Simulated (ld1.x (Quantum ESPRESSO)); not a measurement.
**Manganese: generating and testing an RRKJ potential**

Task: generate the file, and judge it by its errors in other configurations, its logarithmic derivatives, its ghosts and its cutoff.

Program: ld1.x (Quantum ESPRESSO) 7.5. Reference atom: PBEsol, scalar-relativistic, spherical and spin-unpolarised. All values are calculated.

**1. The atom and the settings**

The settings as typed:

```json
{
 "element": "manganese (Mn, Z = 25)",
 "type": "norm-conserving RRKJ (Kleinman–Bylander form)",
 "frozen core": "[Ar]",
 "valence charge": "7",
 "reference configuration": "3d5 4s2 4p0",
 "partial waves": "4p (bound, empty): rc 3.50 bohr; 3d (bound): rc 1.00 bohr; 4s (bound): rc 2.25 bohr",
 "local potential": "the s channel",
 "core correction": "a·sin(br)/r model core inside 0.50 bohr"
}
```

**2. The generation run**

File Mn.in:

```
 &input
   title='Mn', zed=25., rel=1, dft='PBESOL', iswitch=3,
   config='[Ar] 3d5 4s2 4p0',
   nld=3, rlderiv=3.80, eminld=-2.0, emaxld=5.0, deld=0.02
 /
 &inputp
   pseudotype=2, tm=.false., lloc=0,
   nlcc=.true., rcore=0.50,
   file_pseudopw='Mn.UPF', file_wfcaegen='ae.wfc', file_wfcncgen='nc.wfc', file_beta='beta', file_chi='chi'
 /
3
4P  2  1   0.00   0.00  3.50  3.50  0.0
3D  3  2   5.00   0.00  1.00  1.00  0.0
4S  1  0   2.00   0.00  2.25  2.25  0.0
 &test
   configts(1)='3d5 4s2 4p0'
 /
```

On the command line:

```console
$ ld1.x < Mn.in > Mn.out
```

Output in Mn.out (without the banner and most projector matrices):

```text
     Program LD1 v.7.5
     --------------------------- All-electron run ----------------------------

     Mn
     scalar relativistic calculation

     atomic number is 25.00
     dft =PBESOL   lsd =0 sic =0 latt =0  beta=0.20 tr2=1.0E-14
     Exchange-correlation= PBESOL
                           (   1   4  10   8   0   0   0)
     mesh =1187 r(mesh) = 100.09544 a.u. xmin = -7.00 dx = 0.01250
     1 Ry =  13.60569312 eV, c = 137.03599908

     n l     nl                  e(Ry)          e(Ha)          e(eV)
     1 0     1S 1( 2.00)      -472.0547      -236.0274     -6422.6318
     2 0     2S 1( 2.00)       -54.6174       -27.3087      -743.1073
     2 1     2P 1( 6.00)       -46.2864       -23.1432      -629.7589
     3 0     3S 1( 2.00)        -6.2947        -3.1474       -85.6441
     3 1     3P 1( 6.00)        -4.0044        -2.0022       -54.4824
     3 2     3D 1( 5.00)        -0.4993        -0.2497        -6.7940
     4 0     4S 1( 2.00)        -0.3766        -0.1883        -5.1246
     4 1     4P 1( 0.00)        -0.0990        -0.0495        -1.3473

     final scf error:  8.7E-15 reached in  28 iterations

     Etot =   -2314.330920 Ry,   -1157.165460 Ha,  -31488.076280 eV

     Ekin =    2339.588539 Ry,    1169.794269 Ha,   31831.723693 eV
     Encl =   -5527.166570 Ry,   -2763.583285 Ha,  -75200.932189 eV
     Eh   =     974.781424 Ry,     487.390712 Ha,   13262.576924 eV
     Exc  =    -101.534313 Ry,     -50.767157 Ha,   -1381.444708 eV

     normalization and overlap integrals

     s(1S/1S) =  1.000000  <r> =   0.0609  <r2> =    0.0050  r(max) =   0.0400
     s(2S/2S) =  1.000000  <r> =   0.2797  <r2> =    0.0924  r(max) =   0.2331
     s(2P/2P) =  1.000000  <r> =   0.2473  <r2> =    0.0752  r(max) =   0.1885
     s(3S/3S) =  1.000000  <r> =   0.8522  <r2> =    0.8387  r(max) =   0.7361
     s(3P/3P) =  1.000000  <r> =   0.9048  <r2> =    0.9664  r(max) =   0.7547
     s(3D/3D) =  1.000000  <r> =   1.2237  <r2> =    2.0297  r(max) =   0.7642
     s(4S/4S) =  1.000000  <r> =   3.0808  <r2> =   11.0264  r(max) =   2.5058
     s(4P/4P) =  1.000000  <r> =   4.4782  <r2> =   24.1204  r(max) =   3.3825

     ------------------------ End of All-electron run ------------------------

     --------------------- Generating NC pseudopotential ---------------------

      Generating local pot.: lloc=0, matching radius rcloc =   2.2500

      Computing core charge for nlcc:

       r > 0.51 : true rho core
       r < 0.51 : rho core = a sin(br)/r    a=  18.21  b=   3.75

      Integrated core pseudo-charge :   9.49

      Wfc   4P  rcut= 3.512  Estimated cut-off energy=       14.11 Ry
      This function has    0 nodes for 0 < r <    3.512

      Wfc   3D  rcut= 1.006  Estimated cut-off energy=      228.60 Ry
      This function has    0 nodes for 0 < r <    1.006

     ------------------- End of pseudopotential generation -------------------

     [... the all-electron block is printed once more ...]


     Computing logarithmic derivative in   3.80910
     Computing logarithmic derivative in   3.80910
     Computing the partial wave expansion
       no projector for channel:   0
     R is outside the sphere for l=    1 j= 0.00
     R is outside the sphere for l=    2 j= 0.00

     ---------------------- Testing the pseudopotential ----------------------

     Mn
     scalar relativistic calculation

     atomic number is 25.00   valence charge is  7.00
     dft =PBESOL   lsd =0 sic =0 latt =0  beta=0.20 tr2=1.0E-14
     mesh =1187 r(mesh) = 100.09544 xmin = -7.00 dx = 0.01250

     n l     nl             e AE (Ry)        e PS (Ry)    De AE-PS (Ry)
     3 2     3D   1( 5.00)       -0.49935       -0.49935        0.00000
     1 0     4S   1( 2.00)       -0.37665       -0.37665        0.00000
     2 1     4P   1( 0.00)       -0.09902       -0.09902        0.00000

     eps = 4.1E-15  iter = 15

     Etot =   -2314.330920 Ry,   -1157.165460 Ha,  -31488.076280 eV
     Etotps =   -46.676592 Ry,     -23.338296 Ha,    -635.067388 eV

     Ekin =      56.540871 Ry,      28.270435 Ha,     769.277739 eV
     Encl =     -39.917268 Ry,     -19.958634 Ha,    -543.102100 eV
     Ehrt =      27.658346 Ry,      13.829173 Ha,     376.310973 eV
     Ecxc =     -26.548612 Ry,     -13.274306 Ha,    -361.212272 eV
     (Ecc =     -16.592960 Ry,      -8.296480 Ha,    -225.758726 eV)
     Epseu=     -64.409929 Ry,     -32.204964 Ha,    -876.341728 eV

     ---------------------- End of pseudopotential test ----------------------
```

Run time: 1.3 s. Hardware: 1 thread of Neoverse-V1, shared host. This counts the later configuration tests of the new file too.

Partial waves on a coarse radial grid (AE all-electron, PS pseudo):

```csv
r (bohr),4p AE,4p PS,3d AE,3d PS
0.175,0.0996,0.0023,0.1907,0.0837
0.350,-0.0414,0.0095,0.5565,0.4534
0.525,-0.1573,0.0220,0.7949,0.8253
0.700,-0.1770,0.0404,0.8833,0.9252
0.875,-0.1307,0.0653,0.8744,0.8794
1.050,-0.0537,0.0969,0.8174,0.8174
1.225,0.0319,0.1346,0.7418,0.7418
1.400,0.1150,0.1775,0.6626,0.6626
1.575,0.1903,0.2239,0.5867,0.5867
1.750,0.2562,0.2717,0.5174,0.5174
1.925,0.3125,0.3183,0.4555,0.4555
2.100,0.3596,0.3615,0.4008,0.4008
2.275,0.3982,0.3995,0.3528,0.3528
2.450,0.4292,0.4310,0.3105,0.3105
2.625,0.4532,0.4554,0.2735,0.2735
2.800,0.4710,0.4731,0.2408,0.2408
2.975,0.4833,0.4847,0.2122,0.2122
3.150,0.4907,0.4914,0.1869,0.1869
3.325,0.4940,0.4941,0.1646,0.1646
3.500,0.4936,0.4936,0.1449,0.1449
3.675,0.4901,0.4901,0.1276,0.1276
3.850,0.4839,0.4839,0.1123,0.1123
4.025,0.4756,0.4756,0.0988,0.0988
4.200,0.4655,0.4655,0.0869,0.0869
4.375,0.4540,0.4540,0.0765,0.0765
4.550,0.4415,0.4415,0.0672,0.0672
```

**3. Transferability test**

File Mn.test.in:

```
 &input
   title='Mn', zed=25., rel=1, dft='PBESOL', iswitch=2,
   config='[Ar] 3d5 4s2 4p0'
 /
 &test
   file_pseudo='Mn.UPF', nconf=8,
   configts(1)='3d5 4s2 4p0',
   configts(2)='3d5 4s1 4p0',
   configts(3)='3d5 4s0 4p0',
   configts(4)='3d4 4s0 4p0',
   configts(5)='3d4 4s2 4p0',
   configts(6)='3d5 4s0 4p2',
   configts(7)='3d5 4s1 4p1',
   configts(8)='3d5.5 4s1.5 4p0'
 /
```

On the command line:

```console
$ ld1.x < Mn.test.in > Mn.test.out
```

Mn.test.out, the pseudopotential blocks:

```text
     ---------------------- Testing the pseudopotential ----------------------

     Mn
     scalar relativistic calculation

     atomic number is 25.00   valence charge is  7.00
     dft =PBESOL   lsd =0 sic =0 latt =0  beta=0.20 tr2=1.0E-14
     mesh =1187 r(mesh) = 100.09544 xmin = -7.00 dx = 0.01250

     n l     nl             e AE (Ry)        e PS (Ry)    De AE-PS (Ry)
     3 2     3D   1( 5.00)       -0.49935       -0.49935        0.00000
     1 0     4S   1( 2.00)       -0.37665       -0.37665        0.00000
     2 1     4P   1( 0.00)       -0.09902       -0.09902        0.00000

     eps = 1.0E-14  iter = 17

     Etot =   -2314.330920 Ry,   -1157.165460 Ha,  -31488.076280 eV
     Etotps =   -46.676592 Ry,     -23.338296 Ha,    -635.067381 eV

     Ekin =      56.540872 Ry,      28.270436 Ha,     769.277755 eV
     Encl =     -39.917268 Ry,     -19.958634 Ha,    -543.102103 eV
     Ehrt =      27.658347 Ry,      13.829173 Ha,     376.310978 eV
     Ecxc =     -26.548612 Ry,     -13.274306 Ha,    -361.212273 eV
     (Ecc =     -16.592960 Ry,      -8.296480 Ha,    -225.758726 eV)
     Epseu=     -64.409930 Ry,     -32.204965 Ha,    -876.341738 eV

     ---------------------- End of pseudopotential test ----------------------

     ---------------------- Testing the pseudopotential ----------------------

     Mn
     scalar relativistic calculation

     atomic number is 25.00   valence charge is  7.00
     dft =PBESOL   lsd =0 sic =0 latt =0  beta=0.20 tr2=1.0E-14
     mesh =1187 r(mesh) = 100.09544 xmin = -7.00 dx = 0.01250

     n l     nl             e AE (Ry)        e PS (Ry)    De AE-PS (Ry)
     3 2     3D   1( 5.00)       -1.09763       -1.09226       -0.00537  !
     1 0     4S   1( 1.00)       -0.87298       -0.87453        0.00156
     2 1     4P   1( 0.00)       -0.52585       -0.52666        0.00081

     eps = 5.0E-16  iter = 12

     Etot =   -2313.711153 Ry,   -1156.855577 Ha,  -31479.643927 eV
     Etotps =   -46.056159 Ry,     -23.028079 Ha,    -626.625960 eV
     dEtot_ae =       0.619766 Ry
     dEtot_ps =       0.620433 Ry,   Delta E=      -0.000667 Ry

     Ekin =      57.251489 Ry,      28.625745 Ha,     778.946191 eV
     Encl =     -35.436219 Ry,     -17.718109 Ha,    -482.134318 eV
     Ehrt =      23.827841 Ry,      11.913921 Ha,     324.194294 eV
     Ecxc =     -26.220192 Ry,     -13.110096 Ha,    -356.743883 eV
     (Ecc =     -16.592960 Ry,      -8.296480 Ha,    -225.758726 eV)
     Epseu=     -65.479078 Ry,     -32.739539 Ha,    -890.888243 eV

     ---------------------- End of pseudopotential test ----------------------

     ---------------------- Testing the pseudopotential ----------------------

     Mn
     scalar relativistic calculation

     atomic number is 25.00   valence charge is  7.00
     dft =PBESOL   lsd =0 sic =0 latt =0  beta=0.20 tr2=1.0E-14
     mesh =1187 r(mesh) = 100.09544 xmin = -7.00 dx = 0.01250

     n l     nl             e AE (Ry)        e PS (Ry)    De AE-PS (Ry)
     3 2     3D   1( 5.00)       -1.78459       -1.77534       -0.00925  !
     1 0     4S   1( 0.00)       -1.41309       -1.41953        0.00644  !
     2 1     4P   1( 0.00)       -1.00490       -1.00904        0.00414

     eps = 3.1E-15  iter =  9

     Etot =   -2312.571083 Ry,   -1156.285542 Ha,  -31464.132484 eV
     Etotps =   -44.912399 Ry,     -22.456200 Ha,    -611.064319 eV
     dEtot_ae =       1.759837 Ry
     dEtot_ps =       1.764193 Ry,   Delta E=      -0.004356 Ry

     Ekin =      58.181611 Ry,      29.090805 Ha,     791.601145 eV
     Encl =     -30.262276 Ry,     -15.131138 Ha,    -411.739238 eV
     Ehrt =      20.026101 Ry,      10.013050 Ha,     272.468979 eV
     Ecxc =     -25.891345 Ry,     -12.945673 Ha,    -352.269700 eV
     (Ecc =     -16.592960 Ry,      -8.296480 Ha,    -225.758726 eV)
     Epseu=     -66.966489 Ry,     -33.483245 Ha,    -911.125504 eV

     ---------------------- End of pseudopotential test ----------------------

     ---------------------- Testing the pseudopotential ----------------------

     Mn
     scalar relativistic calculation

     atomic number is 25.00   valence charge is  7.00
     dft =PBESOL   lsd =0 sic =0 latt =0  beta=0.20 tr2=1.0E-14
     mesh =1187 r(mesh) = 100.09544 xmin = -7.00 dx = 0.01250

     n l     nl             e AE (Ry)        e PS (Ry)    De AE-PS (Ry)
     3 2     3D   1( 4.00)       -3.02539       -3.10954        0.08415  !
     1 0     4S   1( 0.00)       -2.19616       -2.21128        0.01512  !
     2 1     4P   1( 0.00)       -1.70098       -1.70010       -0.00088

     eps = 9.9E-15  iter =  7

     Etot =   -2310.183860 Ry,   -1155.091930 Ha,  -31431.652658 eV
     Etotps =   -42.492178 Ry,     -21.246089 Ha,    -578.135534 eV
     dEtot_ae =       4.147060 Ry
     dEtot_ps =       4.184414 Ry,   Delta E=      -0.037354 Ry

     Ekin =      51.144429 Ry,      25.572215 Ha,     695.855407 eV
     Encl =     -24.129392 Ry,     -12.064696 Ha,    -328.297101 eV
     Ehrt =      13.876279 Ry,       6.938140 Ha,     188.796400 eV
     Ecxc =     -24.471585 Ry,     -12.235792 Ha,    -332.952874 eV
     (Ecc =     -16.592960 Ry,      -8.296480 Ha,    -225.758726 eV)
     Epseu=     -58.911910 Ry,     -29.455955 Ha,    -801.537365 eV

     ---------------------- End of pseudopotential test ----------------------

     ---------------------- Testing the pseudopotential ----------------------

     Mn
     scalar relativistic calculation

     atomic number is 25.00   valence charge is  7.00
     dft =PBESOL   lsd =0 sic =0 latt =0  beta=0.20 tr2=1.0E-14
     mesh =1187 r(mesh) = 100.09544 xmin = -7.00 dx = 0.01250

     n l     nl             e AE (Ry)        e PS (Ry)    De AE-PS (Ry)
     3 2     3D   1( 4.00)       -1.48828       -1.55972        0.07144  !
     1 0     4S   1( 2.00)       -0.99860       -0.99547       -0.00313
     2 1     4P   1( 0.00)       -0.61280       -0.60537       -0.00743  !

     eps = 9.8E-15  iter = 21

     Etot =   -2313.359785 Ry,   -1156.679892 Ha,  -31474.863311 eV
     Etotps =   -45.673806 Ry,     -22.836903 Ha,    -621.423793 eV
     dEtot_ae =       0.971135 Ry
     dEtot_ps =       1.002785 Ry,   Delta E=      -0.031650 Ry

     Ekin =      50.311887 Ry,      25.155943 Ha,     684.528093 eV
     Encl =     -35.017041 Ry,     -17.508520 Ha,    -476.431112 eV
     Ehrt =      21.521697 Ry,      10.760849 Ha,     292.817609 eV
     Ecxc =     -25.382839 Ry,     -12.691419 Ha,    -345.351116 eV
     (Ecc =     -16.592960 Ry,      -8.296480 Ha,    -225.758726 eV)
     Epseu=     -57.107511 Ry,     -28.553755 Ha,    -776.987266 eV

     ---------------------- End of pseudopotential test ----------------------

     ---------------------- Testing the pseudopotential ----------------------

     Mn
     scalar relativistic calculation

     atomic number is 25.00   valence charge is  7.00
     dft =PBESOL   lsd =0 sic =0 latt =0  beta=0.20 tr2=1.0E-14
     mesh =1187 r(mesh) = 100.09544 xmin = -7.00 dx = 0.01250

     n l     nl             e AE (Ry)        e PS (Ry)    De AE-PS (Ry)
     3 2     3D   1( 5.00)       -0.71372       -0.71424        0.00052
     1 0     4S   1( 0.00)       -0.50676       -0.50834        0.00158
     2 1     4P   1( 2.00)       -0.20071       -0.20086        0.00015

     eps = 7.1E-15  iter = 19

     Etot =   -2313.745804 Ry,   -1156.872902 Ha,  -31480.115368 eV
     Etotps =   -46.090117 Ry,     -23.045059 Ha,    -627.087995 eV
     dEtot_ae =       0.585116 Ry
     dEtot_ps =       0.586474 Ry,   Delta E=      -0.001358 Ry

     Ekin =      57.794174 Ry,      28.897087 Ha,     786.329800 eV
     Encl =     -38.149606 Ry,     -19.074803 Ha,    -519.051830 eV
     Ehrt =      26.289230 Ry,      13.144615 Ha,     357.683196 eV
     Ecxc =     -26.395229 Ry,     -13.197615 Ha,    -359.125389 eV
     (Ecc =     -16.592960 Ry,      -8.296480 Ha,    -225.758726 eV)
     Epseu=     -65.628687 Ry,     -32.814343 Ha,    -892.923771 eV

     ---------------------- End of pseudopotential test ----------------------

     ---------------------- Testing the pseudopotential ----------------------

     Mn
     scalar relativistic calculation

     atomic number is 25.00   valence charge is  7.00
     dft =PBESOL   lsd =0 sic =0 latt =0  beta=0.20 tr2=1.0E-14
     mesh =1187 r(mesh) = 100.09544 xmin = -7.00 dx = 0.01250

     n l     nl             e AE (Ry)        e PS (Ry)    De AE-PS (Ry)
     3 2     3D   1( 5.00)       -0.61356       -0.61319       -0.00037
     1 0     4S   1( 1.00)       -0.44865       -0.44929        0.00064
     2 1     4P   1( 1.00)       -0.15564       -0.15565        0.00001

     eps = 7.0E-15  iter = 18

     Etot =   -2314.045442 Ry,   -1157.022721 Ha,  -31484.192156 eV
     Etotps =   -46.390795 Ry,     -23.195398 Ha,    -631.178925 eV
     dEtot_ae =       0.285478 Ry
     dEtot_ps =       0.285796 Ry,   Delta E=      -0.000318 Ry

     Ekin =      57.154857 Ry,      28.577429 Ha,     777.631449 eV
     Encl =     -38.977350 Ry,     -19.488675 Ha,    -530.313867 eV
     Ehrt =      26.917115 Ry,      13.458558 Ha,     366.226008 eV
     Ecxc =     -26.460749 Ry,     -13.230374 Ha,    -360.016829 eV
     (Ecc =     -16.592960 Ry,      -8.296480 Ha,    -225.758726 eV)
     Epseu=     -65.024669 Ry,     -32.512334 Ha,    -884.705685 eV

     ---------------------- End of pseudopotential test ----------------------

     ---------------------- Testing the pseudopotential ----------------------

     Mn
     scalar relativistic calculation

     atomic number is 25.00   valence charge is  7.00
     dft =PBESOL   lsd =0 sic =0 latt =0  beta=0.20 tr2=1.0E-14
     mesh =1187 r(mesh) = 100.09544 xmin = -7.00 dx = 0.01250

     n l     nl             e AE (Ry)        e PS (Ry)    De AE-PS (Ry)
     3 2     3D   1( 5.50)       -0.36120       -0.34383       -0.01737  !
     1 0     4S   1( 1.50)       -0.33792       -0.34175        0.00383
     2 1     4P   1( 0.00)       -0.08065       -0.08298        0.00233

     eps = 5.4E-15  iter = 10

     Etot =   -2314.366577 Ry,   -1157.183289 Ha,  -31488.561422 eV
     Etotps =   -46.706405 Ry,     -23.353202 Ha,    -635.473012 eV
     dEtot_ae =      -0.035657 Ry
     dEtot_ps =      -0.029813 Ry,   Delta E=      -0.005844 Ry

     Ekin =      58.827622 Ry,      29.413811 Ha,     800.390570 eV
     Encl =     -40.139490 Ry,     -20.069745 Ha,    -546.125581 eV
     Ehrt =      28.546931 Ry,      14.273465 Ha,     388.400780 eV
     Ecxc =     -26.830162 Ry,     -13.415081 Ha,    -365.042955 eV
     (Ecc =     -16.592960 Ry,      -8.296480 Ha,    -225.758726 eV)
     Epseu=     -67.111305 Ry,     -33.555653 Ha,    -913.095827 eV

     ---------------------- End of pseudopotential test ----------------------
```

The tests as a table, with energies relative to 3d5 4s2 4p0.

| valence configuration | charge | ΔE all-electron (eV) | error AE − PS (meV) |
| --- | --- | --- | --- |
| 3d5 4s1 4p0 | +1 | 8.432 | -9.1 |
| 3d5 4s0 4p0 | +2 | 23.944 | -59 |
| 3d4 4s0 4p0 | +3 | 56.424 | -508 |
| 3d4 4s2 4p0 | +1 | 13.213 | -431 |
| 3d5 4s0 4p2 | 0 | 7.961 | -18 |
| 3d5 4s1 4p1 | 0 | 3.884 | -4.3 |
| 3d5.5 4s1.5 4p0 | 0 | -0.485 | -80 |

**4. Logarithmic derivatives**

Taken from the files of the generation run. The phase is arctan(r·u′/u) with u = r·R, unwrapped, with energies in Ry. A pole is an energy at which the radial function vanishes at the test radius. The pseudo phase is shifted by a multiple of π to meet the all-electron one at the reference energy. Levels narrower than the energy grid can be missing from the poles. The last column is the largest difference on the grid between −1 and +1 Ry.

```tsv
channel	radius (bohr)	reference (Ry)	poles AE	poles PS	window around the reference with phases within 0.05 rad (Ry)	largest difference near zero (rad)
s	3.81	-0.38	0.03, 3.35	0.03, 3.05	below 1.1	0.017
p	3.81	-0.10	0.62, 4.02	0.61, 3.94	below 1.9	0.001
d	3.81	-0.50	-0.48, 1.69	-0.48, 1.94	below 0.3	0.254
```

Phases (rad) along the scan:

```csv
E (Ry),d AE,d PS,p AE,p PS
-2.00,1.388,1.388,1.371,1.371
-1.52,1.362,1.362,1.334,1.334
-1.04,1.318,1.318,1.267,1.267
-0.56,1.030,1.033,1.081,1.081
-0.08,-1.962,-1.953,-0.400,-0.400
0.40,-2.521,-2.427,-1.470,-1.470
0.88,-4.247,-4.108,-1.655,-1.656
1.36,-4.616,-4.560,-1.806,-1.812
1.84,-4.746,-4.694,-2.227,-2.269
2.32,-4.854,-4.776,-4.061,-4.120
2.80,-5.067,-4.860,-4.507,-4.522
3.28,-6.574,-5.012,-4.625,-4.634
3.76,-7.588,-5.702,-4.687,-4.694
4.24,-7.745,-7.376,-4.732,-4.740
4.72,-7.812,-7.662,-4.775,-4.785
```

**5. Cutoff and ghost test in a Bessel basis**

This step uses the generator's waves and projectors in a separate script. Basis: spherical Bessel functions vanishing at 20 bohr, q² up to the cutoff; potential fixed at the reference.

All-electron valence levels (Ry): 4p -0.0990, 3d -0.4994, 4s -0.3766. The lowest levels of each channel (Ry) by cutoff; the last column sums, over occupied levels, occupation times the distance from the level at 400 Ry. A positive value at high cutoff is not a bound level.

```csv
cutoff (Ry),p #1,d #1,s #1,f #1,Σ f·Δε (mRy)
8,-0.0986,0.0574,-0.3743,0.1105,2788.8
21,-0.0990,0.0573,-0.3765,0.1105,2784.0
45,-0.0990,0.0562,-0.3766,0.1105,2778.0
70,-0.0990,-0.0552,-0.3766,0.1105,2221.2
120,-0.0990,-0.4753,-0.3766,0.1105,120.5
160,-0.0990,-0.4990,-0.3766,0.1105,2.0
180,-0.0990,-0.4993,-0.3766,0.1105,0.5
230,-0.0990,-0.4994,-0.3766,0.1105,0.1
400,-0.0990,-0.4994,-0.3766,0.1105,0.0
```

The sum stays within 10 mRy from 160 Ry and within 1 mRy from 180 Ry. The sum leaves out empty levels, which can need more. Ghost test: no level below the all-electron spectrum of its channel (p, d, s, f tested).

**6. What came out**

| quantity | value |
| --- | --- |
| cutoffs for 10 and 1 mRy, occupied levels | 160 Ry and 180 Ry |
| bound ghosts | none found |
| largest test error (AE − PS) | -508 meV, for 3d4 4s0 4p0 |
| largest phase difference near zero energy, channels read | 0.254 rad |

What this shows: By total energies transferability is poor: the largest error is 508 meV on 56.4 eV, for 3d4 4s0 4p0. That test lies far up in energy; among those under 40 eV, nearer to bonding, the largest error is 431 meV. It counts as very hard, with 160 Ry needed at the looser tolerance. The slowest occupied level is 3d: taken alone it needs 160 Ry to come within 1 mRy, against 18 Ry for 4s. It is free of bound ghosts as far as tested. Near zero energy the largest phase difference among the channels read is 0.25 rad, in the d channel. These are tests on the free atom; a crystal test is still owed.
